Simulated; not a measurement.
# CdO5: from a guess to a relaxed structure, part 3 of 4

The task: take a trial cell of CdO5 to zero force and stress.

DFT PBE, scalar-relativistic, plane waves, PAW. Earlier steps stand in the parts before.

## Step 5: Full relaxation

The end of the coarse run is made exact in the group found at a tolerance of 0.06 Å and reduced to its primitive cell.

input.yaml

```yaml
crystal:
  lattice:
    - [4.4821312062, 0.0, 0.0]
    - [-2.2410656031, 3.8816394877, 0.0]
    - [0.0, 0.0, 4.5733940194]
  atoms:
    - { symbol: Cd, position: [0.0, 0.0, 0.5] }
    - { symbol: O, position: [0.3333333333, 0.6666666667, 0.0], spin: 1.23 }
    - { symbol: O, position: [0.6666666667, 0.3333333333, 0.0], spin: 1.23 }
    - { symbol: O, position: [0.5, 0.0, 0.5], spin: 1.23 }
    - { symbol: O, position: [0.0, 0.5, 0.5], spin: 1.23 }
    - { symbol: O, position: [0.5, 0.5, 0.5], spin: 1.23 }
basis:
  ecutwfc: 420
kpoints:
  mp_grid: { grid: [12, 12, 8] }
hamiltonian:
  xc: pbe
scf:
  occupations: { method: gaussian, width: 0.1 }
output:
  forces: true
  stress: true
  eigenvalues: true
  populations: true
magnetization:
  spin_polarized: true
relax:
  adjacent_minimum: "off"
  f_tol: 0.01
  max_steps: 80
  cell: { stress_tol: 0.05 }
```

Launch:

```console
> dft run input.yaml --threads 1 --pin off --max-ram 2560MiB --backend cpu --events-out ev --progress --plain --runs-dir out
```

What it wrote:

```text
Warning: RAYON_NUM_THREADS=1 ignored (pool sized by the plan → 1); use --threads N
Engine: dft, x86_64-unknown-linux-gnu
Pseudopotentials: kind: paw
Pseudopotential: Cd, paw, valence charge 20, recommended cutoff 420 eV (normal), Cd.paw
Pseudopotential: O, paw, valence charge 6, recommended cutoff 420 eV (normal), O.paw
Functional definition: PBE
  parameter kappa = 0.804
  parameter beta = 0.06672455060314922
  exchange = pbe_x(kappa = kappa, mu = beta*pi^2/3)
  correlation = pbe_c(beta = beta)
Crystal: 6 atoms, lattice volume = 79.568 Å³
Basis set: ecut = 420 eV, 1545 PW (Γ), exchange–correlation on 60×60×64 points (8 copies of the dense FFT grid, shifted against one another)
Bands: 35, of which v1, the nominal top of the filled ones, is band 25 counted from 1 (24 counted from 0)
Symmetry: 24 space group operations
Space group: P6/mmm (ITA 191), of the structure as read, at distance tolerance 4.3e-5 Å
Magnetic group: BNS 191.233 (UNI 1463), of the structure as read, at distance tolerance 4.3e-5 Å
k-points: 95 of 1152
Non-local potential: Cd, projectors of the file, l = 0: 3, l = 1: 2, l = 2: 2, l = 3: 1
Non-local potential: O, projectors of the file, l = 0: 2, l = 1: 2, l = 2: 1
PAW form: soft (Blöchl's): semilocal exchange-correlation on the pseudo side does not see the compensation charge
PAW one-centre angular grid: Cd, 590 points (default); XC on 64 Gauss nodes
PAW one-centre angular grid: O, 110 points (default); XC on 64 Gauss nodes
Starting moments: Σ|m| = 6.15 μB on 5 of 6 sites
Initial wavefunctions: pseudopotential atomic-orbital guess
Functional: x = pbe(κ = 0.804, μ = 0.2195149727645171), c = pbe(β = 0.06672455060314922)
SCF iter   1: F=—  HF=-11072.767476 eV  |F-HF|=—  |Δ(HF+E_count)|=         —  Δρ=9.90e-2 (↑3.71e-2 ↓9.90e-2)  dr2=1.59e1  dr2_m=1.53e0  M=6.504 μB ∫|m|=6.606 μB  β_m=0.30  ethr=3.10e-3  ⟨swp⟩=6.4  Hψ=27241  notcnv=0  defer=24
preconditioner: auto → Kerker (q_TF=auto, 2.525 Å⁻¹)  [metal: Δε(μ)=0.002 eV  Ē_g=14.111 eV  σ=0.100 eV  W_gap=0.01  n_scr=20 (ndim 8)  ℏωp=27.0 eV  f_vac=0.067  D(μ)=7.04/eV (n_scr^D=82)]
spin=Collinear: Kerker preconditioning applied to the charge; magnetization (m = ρ↑ − ρ↓) channel mixes plain (no charge-response kernel on spin).
SCF iter   2: F=—  HF=-11071.928906 eV  |F-HF|=—  |Δ(HF+E_count)|=   8.39e-1  Δρ=5.62e-2 (↑5.62e-2 ↓3.61e-2)  dr2=6.05e0  dr2_m=2.61e-1  M=5.901 μB ∫|m|=5.996 μB  β_m=0.30  ethr=3.10e-3  ⟨swp⟩=2.3  Hψ=13159  notcnv=0  defer=502
SCF iter   3: F=—  HF=-11071.402368 eV  |F-HF|=—  |Δ(HF+E_count)|=   5.27e-1  Δρ=4.46e-2 (↑2.93e-2 ↓4.46e-2)  dr2=1.78e0  dr2_m=7.42e-1  M=6.516 μB ∫|m|=6.608 μB  β_m=0.30  ethr=3.10e-3  ⟨swp⟩=2.1  Hψ=9453  notcnv=0  defer=541
SCF iter   4: F=—  HF=-11071.169573 eV  |F-HF|=—  |Δ(HF+E_count)|=   2.33e-1  Δρ=2.78e-2 (↑2.35e-2 ↓2.78e-2)  dr2=5.43e-1  dr2_m=3.83e-1  M=6.772 μB ∫|m|=6.852 μB  β_m=1.00  ethr=3.10e-3  ⟨swp⟩=2.4  Hψ=11291  notcnv=0  defer=561
SCF iter   5: F=—  HF=-11071.163094 eV  |F-HF|=—  |Δ(HF+E_count)|=   6.48e-3  Δρ=6.75e-3 (↑5.35e-3 ↓6.75e-3)  dr2=2.63e-1  dr2_m=4.63e-3  M=6.616 μB ∫|m|=6.726 μB  β_m=0.30  ethr=1.09e-3  ⟨swp⟩=2.2  Hψ=10409  notcnv=0  defer=552
SCF iter   6: F=—  HF=-11071.204751 eV  |F-HF|=—  |Δ(HF+E_count)|=   4.17e-2  Δρ=2.12e-2 (↑9.19e-3 ↓2.12e-2)  dr2=6.80e-1  dr2_m=6.51e-2  M=6.333 μB ∫|m|=6.450 μB  β_m=0.30  ethr=5.26e-4  ⟨swp⟩=2.3  Hψ=10161  notcnv=0  defer=552
SCF iter   7: F=—  HF=-11071.197169 eV  |F-HF|=—  |Δ(HF+E_count)|=   7.58e-3  Δρ=9.13e-3 (↑6.55e-3 ↓9.13e-3)  dr2=2.21e-1  dr2_m=1.39e-2  M=6.724 μB ∫|m|=6.830 μB  β_m=1.00  ethr=5.26e-4  ⟨swp⟩=2.3  Hψ=10428  notcnv=0  defer=558
SCF iter   8: F=—  HF=-11071.200652 eV  |F-HF|=—  |Δ(HF+E_count)|=   3.48e-3  Δρ=6.50e-3 (↑6.43e-3 ↓6.50e-3)  dr2=2.04e-1  dr2_m=8.97e-4  M=6.719 μB ∫|m|=6.830 μB  β_m=1.00  ethr=4.42e-4  ⟨swp⟩=1.0  Hψ=6567  notcnv=0  defer=558
SCF iter   9: F=—  HF=-11071.194733 eV  |F-HF|=—  |Δ(HF+E_count)|=   5.92e-3  Δρ=4.09e-3 (↑4.09e-3 ↓1.28e-3)  dr2=1.50e-2  dr2_m=4.33e-3  M=6.613 μB ∫|m|=6.729 μB  β_m=0.30  ethr=4.08e-4  ⟨swp⟩=1.1  Hψ=6118  notcnv=0  defer=558
SCF iter  10: F=—  HF=-11071.200061 eV  |F-HF|=—  |Δ(HF+E_count)|=   5.33e-3  Δρ=3.07e-3 (↑3.07e-3 ↓1.81e-3)  dr2=2.91e-3  dr2_m=4.17e-3  M=6.603 μB ∫|m|=6.721 μB  β_m=0.30  ethr=3.00e-5  ⟨swp⟩=1.0  Hψ=7049  notcnv=0  defer=558
SCF iter  11: F=—  HF=-11071.203732 eV  |F-HF|=—  |Δ(HF+E_count)|=   3.67e-3  Δρ=3.33e-3 (↑2.00e-3 ↓3.33e-3)  dr2=2.73e-3  dr2_m=5.07e-3  M=6.581 μB ∫|m|=6.700 μB  β_m=0.30  ethr=5.82e-6  ⟨swp⟩=1.5  Hψ=6724  notcnv=0  defer=559
SCF iter  12: F=—  HF=-11071.205566 eV  |F-HF|=—  |Δ(HF+E_count)|=   1.83e-3  Δρ=1.87e-3 (↑1.54e-3 ↓1.87e-3)  dr2=1.93e-4  dr2_m=2.07e-3  M=6.601 μB ∫|m|=6.720 μB  β_m=0.30  ethr=5.47e-6  ⟨swp⟩=1.1  Hψ=6385  notcnv=0  defer=559
SCF iter  13: F=—  HF=-11071.206681 eV  |F-HF|=—  |Δ(HF+E_count)|=   1.11e-3  Δρ=1.50e-3 (↑1.50e-3 ↓4.69e-4)  dr2=1.17e-3  dr2_m=6.83e-4  M=6.612 μB ∫|m|=6.731 μB  β_m=0.30  ethr=3.87e-7  ⟨swp⟩=2.0  Hψ=9197  notcnv=0  defer=559
Mixer restart at iter 13: flushing history
spin-set hold released at iteration 13 (site moments contracting): the magnetisation degrees of freedom join the quasi-Newton model from the next iteration; the mixer history was flushed
SCF iter  14: F=—  HF=-11071.207083 eV  |F-HF|=—  |Δ(HF+E_count)|=   4.02e-4  Δρ=1.46e-3 (↑9.60e-4 ↓1.46e-3)  dr2=4.72e-4  dr2_m=1.02e-3  M=6.603 μB ∫|m|=6.722 μB  β_m=0.44  ethr=3.87e-7  ⟨swp⟩=2.0  Hψ=8793  notcnv=0  defer=559
SCF iter  15: F=—  HF=-11071.207466 eV  |F-HF|=—  |Δ(HF+E_count)|=   3.83e-4  Δρ=8.62e-4 (↑8.44e-4 ↓8.62e-4)  dr2=3.04e-5  dr2_m=5.19e-4  M=6.619 μB ∫|m|=6.739 μB  β_m=0.35  ethr=3.87e-7  ⟨swp⟩=2.3  Hψ=9626  notcnv=0  defer=559
SCF iter  16: F=—  HF=-11071.207738 eV  |F-HF|=—  |Δ(HF+E_count)|=   2.72e-4  Δρ=8.79e-4 (↑6.78e-4 ↓8.79e-4)  dr2=8.29e-5  dr2_m=4.15e-4  M=6.630 μB ∫|m|=6.750 μB  β_m=0.09  ethr=6.09e-8  ⟨swp⟩=2.0  Hψ=10096  notcnv=0  defer=559
SCF iter  17: F=—  HF=-11071.207807 eV  |F-HF|=—  |Δ(HF+E_count)|=   6.85e-5  Δρ=7.28e-4 (↑7.28e-4 ↓6.68e-4)  dr2=3.54e-5  dr2_m=3.41e-4  M=6.641 μB ∫|m|=6.762 μB  β_m=0.13  ethr=6.09e-8  ⟨swp⟩=2.0  Hψ=10059  notcnv=0  defer=559
SCF iter  18: F=—  HF=-11071.208127 eV  |F-HF|=—  |Δ(HF+E_count)|=   3.20e-4  Δρ=5.90e-4 (↑5.90e-4 ↓5.21e-4)  dr2=2.32e-5  dr2_m=2.18e-4  M=6.673 μB ∫|m|=6.795 μB  β_m=0.11  ethr=6.09e-8  ⟨swp⟩=2.0  Hψ=10179  notcnv=0  defer=559
SCF iter  19: F=—  HF=-11071.208467 eV  |F-HF|=—  |Δ(HF+E_count)|=   3.40e-4  Δρ=4.09e-4 (↑4.09e-4 ↓3.99e-4)  dr2=1.24e-5  dr2_m=1.15e-4  M=6.719 μB ∫|m|=6.842 μB  β_m=0.49  ethr=4.65e-8  ⟨swp⟩=3.0  Hψ=10987  notcnv=0  defer=559
SCF iter  20: F=—  HF=-11071.208873 eV  |F-HF|=—  |Δ(HF+E_count)|=   4.06e-4  Δρ=5.17e-4 (↑5.17e-4 ↓3.57e-4)  dr2=2.19e-4  dr2_m=9.59e-5  M=6.802 μB ∫|m|=6.927 μB  β_m=0.51  ethr=2.48e-8  ⟨swp⟩=3.1  Hψ=13465  notcnv=0  defer=559
SCF iter  21: F=—  HF=-11071.209220 eV  |F-HF|=—  |Δ(HF+E_count)|=   3.47e-4  Δρ=4.39e-4 (↑4.39e-4 ↓3.92e-4)  dr2=3.05e-4  dr2_m=7.19e-5  M=6.910 μB ∫|m|=7.038 μB  β_m=0.49  ethr=2.48e-8  ⟨swp⟩=3.0  Hψ=13437  notcnv=0  defer=559
SCF iter  22: F=—  HF=-11071.209499 eV  |F-HF|=—  |Δ(HF+E_count)|=   2.79e-4  Δρ=4.19e-4 (↑4.19e-4 ↓4.08e-4)  dr2=2.83e-4  dr2_m=8.60e-5  M=7.009 μB ∫|m|=7.140 μB  β_m=0.31  ethr=2.48e-8  ⟨swp⟩=3.0  Hψ=14194  notcnv=0  defer=559
SCF iter  23: F=-11071.210514 eV  HF=-11071.210391 eV  |F-HF|=1.22e-4  |Δ(HF+E_count)|=   8.92e-4  Δρ=7.26e-4 (↑7.26e-4 ↓6.37e-4)  dr2=7.59e-5  dr2_m=3.13e-4  M=7.172 μB ∫|m|=7.306 μB  β_m=0.23  ethr=2.48e-8  ⟨swp⟩=3.0  Hψ=14682  notcnv=0  defer=559
SCF iter  24: F=-11071.213200 eV  HF=-11071.212554 eV  |F-HF|=6.46e-4  |Δ(HF+E_count)|=   2.16e-3  Δρ=1.69e-3 (↑1.69e-3 ↓1.39e-3)  dr2=1.15e-4  dr2_m=1.67e-3  M=7.359 μB ∫|m|=7.495 μB  β_m=0.63  ethr=2.48e-8  ⟨swp⟩=3.0  Hψ=14679  notcnv=0  defer=553
SCF iter  25: F=-11071.215727 eV  HF=-11071.214609 eV  |F-HF|=1.12e-3  |Δ(HF+E_count)|=   2.05e-3  Δρ=2.27e-3 (↑2.27e-3 ↓1.89e-3)  dr2=1.84e-4  dr2_m=3.06e-3  M=7.463 μB ∫|m|=7.599 μB  β_m=0.81  ethr=2.48e-8  ⟨swp⟩=3.0  Hψ=13099  notcnv=0  defer=553
SCF iter  26: F=-11071.221550 eV  HF=-11071.219785 eV  |F-HF|=1.77e-3  |Δ(HF+E_count)|=   5.18e-3  Δρ=2.88e-3 (↑2.88e-3 ↓2.29e-3)  dr2=2.43e-4  dr2_m=4.76e-3  M=7.643 μB ∫|m|=7.781 μB  β_m=0.30  ethr=2.48e-8  ⟨swp⟩=3.0  Hψ=13659  notcnv=0  defer=553
SCF iter  27: F=-11071.227067 eV  HF=-11071.227408 eV  |F-HF|=3.41e-4  |Δ(HF+E_count)|=   7.62e-3  Δρ=1.05e-3 (↑1.67e-4 ↓1.05e-3)  dr2=7.01e-4  dr2_m=2.09e-4  M=7.856 μB ∫|m|=8.004 μB  β_m=0.62  ethr=2.48e-8  ⟨swp⟩=3.5  Hψ=16001  notcnv=0  defer=551
SCF iter  28: F=-11071.226560 eV  HF=-11071.227620 eV  |F-HF|=1.06e-3  |Δ(HF+E_count)|=   2.11e-4  Δρ=1.09e-3 (↑1.01e-3 ↓1.09e-3)  dr2=1.56e-3  dr2_m=3.19e-4  M=7.890 μB ∫|m|=8.041 μB  β_m=0.62  ethr=2.48e-8  ⟨swp⟩=2.7  Hψ=12612  notcnv=0  defer=540  recentre
SCF iter  29: F=-11071.222463 eV  HF=-11071.221524 eV  |F-HF|=9.39e-4  |Δ(HF+E_count)|=   6.10e-3  Δρ=3.19e-3 (↑3.19e-3 ↓2.03e-3)  dr2=1.14e-3  dr2_m=4.82e-3  M=7.699 μB ∫|m|=7.839 μB  β_m=0.62  ethr=2.48e-8  ⟨swp⟩=3.7  Hψ=16220  notcnv=0  defer=540  recentre
SCF iter  30: F=-11071.225678 eV  HF=-11071.225303 eV  |F-HF|=3.75e-4  |Δ(HF+E_count)|=   3.78e-3  Δρ=2.60e-3 (↑2.60e-3 ↓1.64e-3)  dr2=9.14e-4  dr2_m=2.85e-3  M=7.790 μB ∫|m|=7.932 μB  β_m=0.62  ethr=2.48e-8  ⟨swp⟩=3.0  Hψ=13798  notcnv=0  defer=540  recentre
SCF iter  31: F=-11071.227547 eV  HF=-11071.227591 eV  |F-HF|=4.48e-5  |Δ(HF+E_count)|=   2.29e-3  Δρ=4.54e-4 (↑4.54e-4 ↓3.21e-4)  dr2=9.86e-5  dr2_m=6.08e-5  M=7.881 μB ∫|m|=8.029 μB  β_m=0.77  ethr=2.48e-8  ⟨swp⟩=3.0  Hψ=14300  notcnv=0  defer=540
SCF iter  32: F=-11071.227481 eV  HF=-11071.227593 eV  |F-HF|=1.13e-4  |Δ(HF+E_count)|=   2.02e-6  Δρ=3.93e-4 (↑3.93e-4 ↓2.12e-4)  dr2=1.47e-4  dr2_m=4.76e-5  M=7.895 μB ∫|m|=8.044 μB  β_m=0.77  ethr=2.48e-8  ⟨swp⟩=2.5  Hψ=11002  notcnv=0  defer=540  recentre
SCF iter  33: F=-11071.227611 eV  HF=-11071.227611 eV  |F-HF|=6.11e-7  |Δ(HF+E_count)|=   1.80e-5  Δρ=7.34e-5 (↑6.00e-5 ↓7.34e-5)  dr2=6.74e-6  dr2_m=1.14e-6  M=7.888 μB ∫|m|=8.037 μB  β_m=0.89  ethr=2.48e-8  ⟨swp⟩=2.0  Hψ=10170  notcnv=0  defer=540
SCF iter  34: F=-11071.227612 eV  HF=-11071.227611 eV  |F-HF|=4.17e-7  |Δ(HF+E_count)|=   2.88e-8  Δρ=1.53e-5 (↑1.53e-5 ↓1.40e-5)  dr2=5.86e-7  dr2_m=6.86e-8  M=7.888 μB ∫|m|=8.037 μB  β_m=0.94  ethr=1.35e-8  ⟨swp⟩=2.1  Hψ=9352  notcnv=0  defer=540
iter 35 did not close the SCF: its close was put off until two iterations running show no level that it waits for move by more than its bar (scf_convergence_deferred on its scf_iter line)
SCF iter  35: F=-11071.227612 eV  HF=-11071.227612 eV  |F-HF|=9.97e-8  |Δ(HF+E_count)|=   4.12e-7  Δρ=6.44e-6 (↑6.44e-6 ↓4.14e-6)  dr2=9.04e-8  dr2_m=9.57e-9  M=7.888 μB ∫|m|=8.037 μB  β_m=0.97  ethr=2.00e-10  ⟨swp⟩=8.9  Hψ=28833  notcnv=0
iter 36 did not close the SCF: its close was put off until two iterations running show no level that it waits for move by more than its bar (scf_convergence_deferred on its scf_iter line)
SCF iter  36: F=-11071.227612 eV  HF=-11071.227612 eV  |F-HF|=7.41e-9  |Δ(HF+E_count)|=   1.18e-7  Δρ=3.86e-6 (↑1.81e-6 ↓3.86e-6)  dr2=2.31e-8  dr2_m=1.99e-9  M=7.888 μB ∫|m|=8.037 μB  β_m=0.98  ethr=1.81e-10  ⟨swp⟩=2.7  Hψ=22768  notcnv=0
SCF iter  37: F=-11071.227612 eV  HF=-11071.227612 eV  |F-HF|=1.35e-9  |Δ(HF+E_count)|=   2.03e-8  Δρ=9.41e-7 (↑8.80e-7 ↓9.41e-7)  dr2=1.75e-9  dr2_m=1.51e-10  M=7.888 μB ∫|m|=8.037 μB  ethr=4.62e-11  ⟨swp⟩=2.4  Hψ=19763  notcnv=0
at 6 of the mixer's solves, the last at iteration 27, it left a direction of its history that read negative out of its fit and stepped the other way along it
SCF 1 converged in 37 iterations: F = -11071.227612 eV  dr2 = 1.75e-9
relax step   1: F+E_penalty+E_count = -11071.22761187 eV  Δ(F+E_penalty+E_count) = +0.000e0 eV  max|allowed force component| = 1.218e-16 eV/Å  Δτ_max = 0.0000 Å  P = +3.959 GPa  Ω = 79.568 Å³  (37 SCF iters, dr2 threshold 1.00e-7 eV, accepted)
[... from here on, the SCF cycles and remarks between the steps are left out ...]
relax step   2: F+E_penalty+E_count = -11071.32265974 eV  Δ(F+E_penalty+E_count) = -9.505e-2 eV  max|allowed force component| = 3.701e-17 eV/Å  Δτ_max = 0.0000 Å  P = +1.103 GPa  Ω = 80.714 Å³  energy of the carried Pulay correction = -5.596e-3 eV  (8 SCF iters, dr2 threshold 6.00e-7 eV, accepted)
relax step   3: F+E_penalty+E_count = -11071.33766964 eV  Δ(F+E_penalty+E_count) = -1.501e-2 eV  max|allowed force component| = 9.252e-17 eV/Å  Δτ_max = 0.0000 Å  P = +0.232 GPa  Ω = 80.384 Å³  energy of the carried Pulay correction = -3.877e-3 eV  (8 SCF iters, dr2 threshold 6.00e-7 eV, accepted)
relax step   4: F+E_penalty+E_count = -11071.33573422 eV  Δ(F+E_penalty+E_count) = +1.935e-3 eV  max|allowed force component| = 5.551e-17 eV/Å  Δτ_max = 0.0000 Å  P = -0.082 GPa  Ω = 80.831 Å³  energy of the carried Pulay correction = -6.097e-3 eV  (6 SCF iters, dr2 threshold 2.13e-7 eV, accepted)
relax step   5: F+E_penalty+E_count = -11071.33619081 eV  Δ(F+E_penalty+E_count) = -4.566e-4 eV  max|allowed force component| = 1.255e-16 eV/Å  Δτ_max = 0.0000 Å  P = -0.001 GPa  Ω = 80.743 Å³  energy of the carried Pulay correction = -5.662e-3 eV  (5 SCF iters, dr2 threshold 2.44e-8 eV, accepted)
relax step   6: F+E_penalty+E_count = -11071.35140999 eV  Δ(F+E_penalty+E_count) = -1.522e-2 eV  max|allowed force component| = 1.249e-16 eV/Å  Δτ_max = 0.0000 Å  P = +0.281 GPa  Ω = 80.743 Å³  stress off target by 5.26e-1 GPa  SCF on the basis re-selected at this cell (its energy is not comparable with the rows above)  (10 SCF iters)
relax step   7: F+E_penalty+E_count = -11071.35210371 eV  Δ(F+E_penalty+E_count) = -6.937e-4 eV  max|allowed force component| = 3.701e-17 eV/Å  Δτ_max = 0.0000 Å  P = +0.037 GPa  Ω = 80.787 Å³  energy of the carried Pulay correction = -2.022e-4 eV  (5 SCF iters, dr2 threshold 6.00e-7 eV, accepted)
relax step   8: F+E_penalty+E_count = -11071.35194606 eV  Δ(F+E_penalty+E_count) = +1.576e-4 eV  max|allowed force component| = 7.401e-17 eV/Å  Δτ_max = 0.0000 Å  P = -0.002 GPa  Ω = 80.820 Å³  energy of the carried Pulay correction = -3.666e-4 eV  (6 SCF iters, dr2 threshold 7.17e-9 eV, accepted)
relax step   9: F+E_penalty+E_count = -11071.35236164 eV  Δ(F+E_penalty+E_count) = -4.156e-4 eV  max|allowed force component| = 7.401e-17 eV/Å  Δτ_max = 0.0000 Å  P = +0.002 GPa  Ω = 80.820 Å³  stress off target by 4.49e-2 GPa  SCF on the basis re-selected at this cell (its energy is not comparable with the rows above)  (7 SCF iters)
basis re-selected at this cell: Δ(F+E_penalty+E_count) = -4.156e-4 eV, ΔP = +0.004 GPa vs the last step (what re-selecting the basis moved, of the pressure what is left beyond the Pulay correction that the steps carried, after the strain that the cell walked since its last selection, with what the two solves' SCF thresholds leave and, on support functions, any second-order correction that the steps lacked; it is no measure of the basis error at this ecutwfc). This SCF's stress stands 4.49e-2 GPa from its target on what of the cell is left free (relax.cell.stress_tol is 5.00e-2 GPa) and its largest allowed force component is 7.40e-17 eV/Å (relax.f_tol is 1.00e-2 eV/Å): within both
SCF converged after 7 iterations
Magnetization: 8.0000 μB (29.0000 up, 21.0000 down)
Absolute magnetization: 8.1769 μB (∫|ρ↑−ρ↓|, with the PAW one-centre terms)
Spin contamination: 0.0456 ħ² per cell (⟨S²⟩ above its minimum at these occupations)
Per-site moments (μB) at R_I (Å): [(0.04576752312433256, 0.9533771307287126), (1.7706662399910393, 1.0556820697976952), (1.7706662399910391, 1.0556820697976952), (1.4232373288679139, 0.9533771307287128), (1.4232373288679125, 0.9533771307287126), (1.4232373288679132, 0.9533771307287128)]
Free energy (F): -11071.352362 eV
Harris-Foulkes:  -11071.352362 eV  (|F-HF|=1.82e-12)
Internal energy: -11071.342656 eV  (E = F + TS)
E sigma→0 (E₀):  -11071.347509 eV
Entropy (-TS):   -0.009705 eV (-1.618 meV/atom)
Fermi energy:    4.374148 eV
--- Per-component energies (eV) ---
  E_band       = -654.197588
  E_kinetic    = 1341.151765
  E_local      = -5489.576240  (includes V_loc(G=0)·N_el)
  E_nonlocal   = 283.996886
  E_hartree    = 2299.608068
  E_xc         = -531.284544
  E_vxc        = -672.807136  (∫ρ·V_xc dr)
  E_paw        = -4870.317611  (= ΣΔE_a)
  E_vpaw       = -716.190099  (= ΣTr[D̂ρ^β])
  E_aug_tail   = 0.011260  (compensation charges beyond the density's cutoff)
  E_ewald      = -4104.932241
  E_smearing   = -0.009705  (= −TS)
  E_closure    = 0.000000  (closes the sum)
  Σ components = -11071.352362   (vs F -11071.352362, Δ=0.00e0)
--- Forces (eV/Å), atoms counted from 1 ---
  atom   1  Cd     0.00000000     0.00000000     0.00000000
  atom   2  O      0.00000000     0.00000000    -0.00000000
  atom   3  O     -0.00000000    -0.00000000     0.00000000
  atom   4  O     -0.00000000    -0.00000000     0.00000000
  atom   5  O     -0.00000000     0.00000000     0.00000000
  atom   6  O      0.00000000     0.00000000     0.00000000
  max |Σ_I F_I| component: 1.85e-17 eV/Å
--- Stress (GPa, compression-positive) ---
        0.025470      -0.000000       0.000000
        0.000000       0.025470       0.000000
        0.000000       0.000000      -0.044857
  P = ⅓ Tr σ = 0.0020 GPa (0.020 kbar)
--- Band table (eV; the first three rows and the last of 190) ---
  k-point 0 ↑: bands = ["-97.0223", "-58.2024", "-58.0517", "-58.0517", "-15.3619", "-13.4277", "-13.1180", "-12.9702", "-12.9702", "-2.8926", "-2.8926", "-2.8775", "-2.5144", "-2.5144", "-1.2380", "-1.1007", "-0.8097", "-0.8097", "0.9229", "0.9229", "1.6609", "2.0225", "2.0225", "2.2487", "2.2487", "2.9679", "3.3011", "4.0403", "4.0403", "5.8332", "13.2090", "15.3341", "15.7320", "15.7320", "19.6529"]
[... 3 lines left out ...]
--- Relaxed structure (7 steps of the walk, 7 accepted, 2 SCFs on fresh bases) ---
  F+E_penalty+E_count = -11071.35236164 eV   max|allowed force component| = 7.401e-17 eV/Å   (the final SCF, on the basis selected at the relaxed cell)
  cell:  # Å, volume = 80.8201 Å³
    - [4.622434573230122, 1.6306808087207345e-34, -6.689972548597883e-35]
    - [-2.311217286615061, 4.003145767748766, -2.2726601525379373e-34]
    - [-6.826190273333413e-35, -3.0717856230000362e-34, 4.36764434931045]
  atoms:
    - { symbol: Cd, position: [-4.616418124489973e-34, 2.9188400383187395e-34, 0.49999999999999994] }
    - { symbol: O, position: [0.33333333333333337, 0.6666666666666669, 0.0] }
    - { symbol: O, position: [0.6666666666666667, 0.33333333333333337, 0.0] }
    - { symbol: O, position: [0.5, 2.4220299476885688e-34, 0.49999999999999994] }
    - { symbol: O, position: [2.656733421268221e-35, 0.5, 0.49999999999999994] }
    - { symbol: O, position: [0.5, 0.5, 0.49999999999999994] }
--- Löwdin populations: 6 sites ---
  site symbol       q [e]    m [muB]
     0     Cd     18.4431    -0.0195
     1      O      6.1615     1.8204
     2      O      6.1615     1.8204
     3      O      6.3663     1.4763
     4      O      6.3663     1.4763
     5      O      6.3663     1.4763
  spilling = 0.002697 (of n_electrons = 50.000000)
```

Wall time 5.8 min (1 thread of Intel Xeon at 2.70GHz, shared host); peak memory 0.65 GiB.

Relaxation path:

```csv
step,energy from step 1 (eV/cell),largest force component (eV/Å),pressure (GPa),volume (Å³)
1,0.0000,0.0000,3.96,79.57
2,-0.0950,0.0000,1.10,80.71
3,-0.1101,0.0000,0.23,80.38
4,-0.1081,0.0000,-0.08,80.83
5,-0.1086,0.0000,0.00,80.74
6,-0.1238,0.0000,0.28,80.74
7,-0.1245,0.0000,0.04,80.79
8,-0.1243,0.0000,0.00,80.82
9,-0.1247,0.0000,0.00,80.82
```

Step 1 is the start. Steps 6, 9 each repeat the geometry before them on a plane-wave basis chosen anew, so the energy can jump there without any move. The walk judges its steps with a correction for the finite basis (Pulay term) that this column leaves out, so accepted steps can climb here and lower ones be refused.

|  | before | after | change |
| --- | --- | --- | --- |
| a (Å) | 4.482 | 4.622 | +3.1 % |
| b (Å) | 4.482 | 4.622 | +3.1 % |
| c (Å) | 4.573 | 4.368 | -4.5 % |
| volume (Å³/atom) | 13.26 | 13.47 | +1.6 % |
| shortest distance (Å) | 2.241 | 2.311 | +3.1 % |
| space group (0.01 Å) | P6/mmm | P6/mmm | same |

Forces and stress were held to the start's 24 operations: a distortion of lower symmetry was not tested.

By site:

```
atom  moment in the atom's sphere (μB)  Löwdin electrons
 Cd1                              0.05             18.44
  O2                              1.77              6.16
  O3                              1.77              6.16
  O4                              1.42              6.37
  O5                              1.42              6.37
  O6                              1.42              6.37
```

(Continued in part 4 of 4.)
